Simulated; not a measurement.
# [SiF5]− (SMILES F[Si-](F)(F)(F)F): BLYP/6-31G(d) (spherical functions)

Aim: the vertical ionisation energy of [SiF5]− at BLYP/6-31G* (spherical functions), from 2 runs. 

The calculation is run with an electronic-structure code.

16 further runs of the same task are left out: 14 that didn't finish, 2 set aside as unsound or not needed. Runs told in other sessions of the task aren't counted.

### Step 1. The molecule

[SiF5]−: 6 atoms, total charge -1, spin state singlet. SMILES: `F[Si-](F)(F)(F)F`. The coordinates come from a PBE0-D4/def2-TZVPD relaxation.

Bond lengths: F1–Si2 1.669 Å, Si2–F3 1.628 Å, Si2–F4 1.628 Å, Si2–F5 1.669 Å, Si2–F6 1.627 Å. Angles: F1–Si2–F3 90.0°, F1–Si2–F4 90.0°, F1–Si2–F5 180.0°, F1–Si2–F6 90.0°, F3–Si2–F4 120.0°, F3–Si2–F5 90.0°, F3–Si2–F6 120.0°, F4–Si2–F5 90.0°, F4–Si2–F6 120.0°, F5–Si2–F6 90.0°.

### Step 2. A single-point energy at BLYP/6-31G(d) (spherical functions)

run.yaml reads:

```yaml
crystal:
  periodic: [false, false, false]
  atoms:
    - {symbol: F, position_ang: [-0.716900, -1.106000, 1.023500]}
    - {symbol: Si, position_ang: [-0.000000, -0.000000, -0.000000]}
    - {symbol: F, position_ang: [-1.466700, 0.583500, -0.396400]}
    - {symbol: F, position_ang: [0.651500, -1.218400, -0.860200]}
    - {symbol: F, position_ang: [0.716500, 1.105800, -1.024000]}
    - {symbol: F, position_ang: [0.815500, 0.635100, 1.257000]}
basis:
  gaussian: {orbitals: 6-31G_st_-spherical.json}
total_charge: -1
hamiltonian: {xc: {name: BLYP}}
accuracy: high
output: {orbitals: {seedname: orbitals}}
```

The basis set 6-31G* is read from a file made from the Basis Set Exchange's data (not shown).

Launch:

```bash
$ dft run run.yaml --threads 1 --pin off --max-ram 3480MiB --events-out events.jsonl --progress --plain --runs-dir runs
```

The program printed:

```text
Warning: RAYON_NUM_THREADS=1 ignored (pool sized by the plan → 1); use --threads N
Functional definition: BLYP
  name "BLYP"
  parameter beta = 0.0042
  parameter a = 0.04918
  parameter b = 0.132
  parameter c = 0.2533
  parameter d = 0.349
  exchange = b88_x(beta = beta)
  correlation = lyp_c(a = a, b = b, c = c, d = d)
1915 factors; integrals over basis functions are off by at most 3.6e-9 eV
mean field evaluation 1: about -21467.0650 eV, gradient 3.3e1 eV
mean field evaluation 2: about -21463.9666 eV, gradient 5.8e1 eV
mean field evaluation 4: about -21468.7423 eV, gradient 1.3e0 eV
mean field evaluation 8: about -21468.7395 eV, gradient 5.8e-3 eV
mean field evaluation 16: about -21468.7395 eV, gradient 4.3e-6 eV
mean field -21468.73946885 eV, -788.9616234458 hartree, gradient 6.2e-8 eV, S^2 0.000000; 0 other end points of the search recorded, 0 dependent functions left out
reference -21468.73951899 eV, -788.9616252886 hartree; 30, 30 occupied and 58, 58 virtual orbitals, 1915 factors
Total energy: -21468.73951899 eV, -788.9616252886 hartree
```

Run time: 6.6 s. Hardware: 1 thread of Arm Neoverse V2, shared host; peak memory 0.22 GiB.

### Step 3. Doublet neutral SiF5 at the same level

Edit run.yaml of step 2 so:

```diff
@@ -11,5 +11,5 @@
   gaussian: {orbitals: 6-31G_st_-spherical.json}
-total_charge: -1
+magnetization: {spin_polarized: true, initial_magnetization: 1}
 hamiltonian: {xc: {name: BLYP}}
+output: {orbitals: {seedname: orbitals}}
 accuracy: high
-output: {orbitals: {seedname: orbitals}}
```

The basis set 6-31G* is read from a file made from the Basis Set Exchange's data (not shown).

Launch:

```bash
$ dft run run.yaml --threads 1 --pin off --max-ram 3480MiB --events-out events.jsonl --progress --plain --runs-dir runs
```

The program printed, cut to the lines that bear on the results:

```text
Warning: RAYON_NUM_THREADS=1 ignored (pool sized by the plan → 1); use --threads N
Functional definition: BLYP
  name "BLYP"
[...]
1915 factors; integrals over basis functions are off by at most 3.6e-9 eV
[...]
mean field -21463.25363341 eV, -788.7600227120 hartree, gradient 2.5e-8 eV, S^2 0.751191; 16 other end points of the search recorded, 0 dependent functions left out
reference -21463.25368181 eV, -788.7600244908 hartree; 30, 29 occupied and 58, 59 virtual orbitals, 1915 factors
Total energy: -21463.25368181 eV, -788.7600244908 hartree
```

Run time: 49 s. Hardware: 1 thread of Arm Neoverse V2, shared host; peak memory 0.3 GiB.

### Step 4. Outcome

Level: BLYP/6-31G* (spherical functions).

```
                                                              quantity          value
                                         singlet [SiF5]−: total energy  -788.96163 Eh
                                          singlet [SiF5]−: HOMO energy       -1.65 eV
                                          singlet [SiF5]−: LUMO energy        6.99 eV
singlet [SiF5]−: HOMO–LUMO gap (to an unbound level, set by the basis)        8.64 eV
                                    doublet neutral SiF5: total energy  -788.76002 Eh
              doublet neutral SiF5: HOMO energy (highest over α and β)       -9.20 eV
                                            doublet neutral SiF5: ⟨S²⟩          0.751
                   vertical detachment energy (to the doublet neutral)       5.486 eV
```

**Reading.** The vertical ionisation energy comes to 5.49 eV (529 kJ/mol). The negative HOMO energy of the first species, 1.65 eV, lies 3.83 eV below that difference.
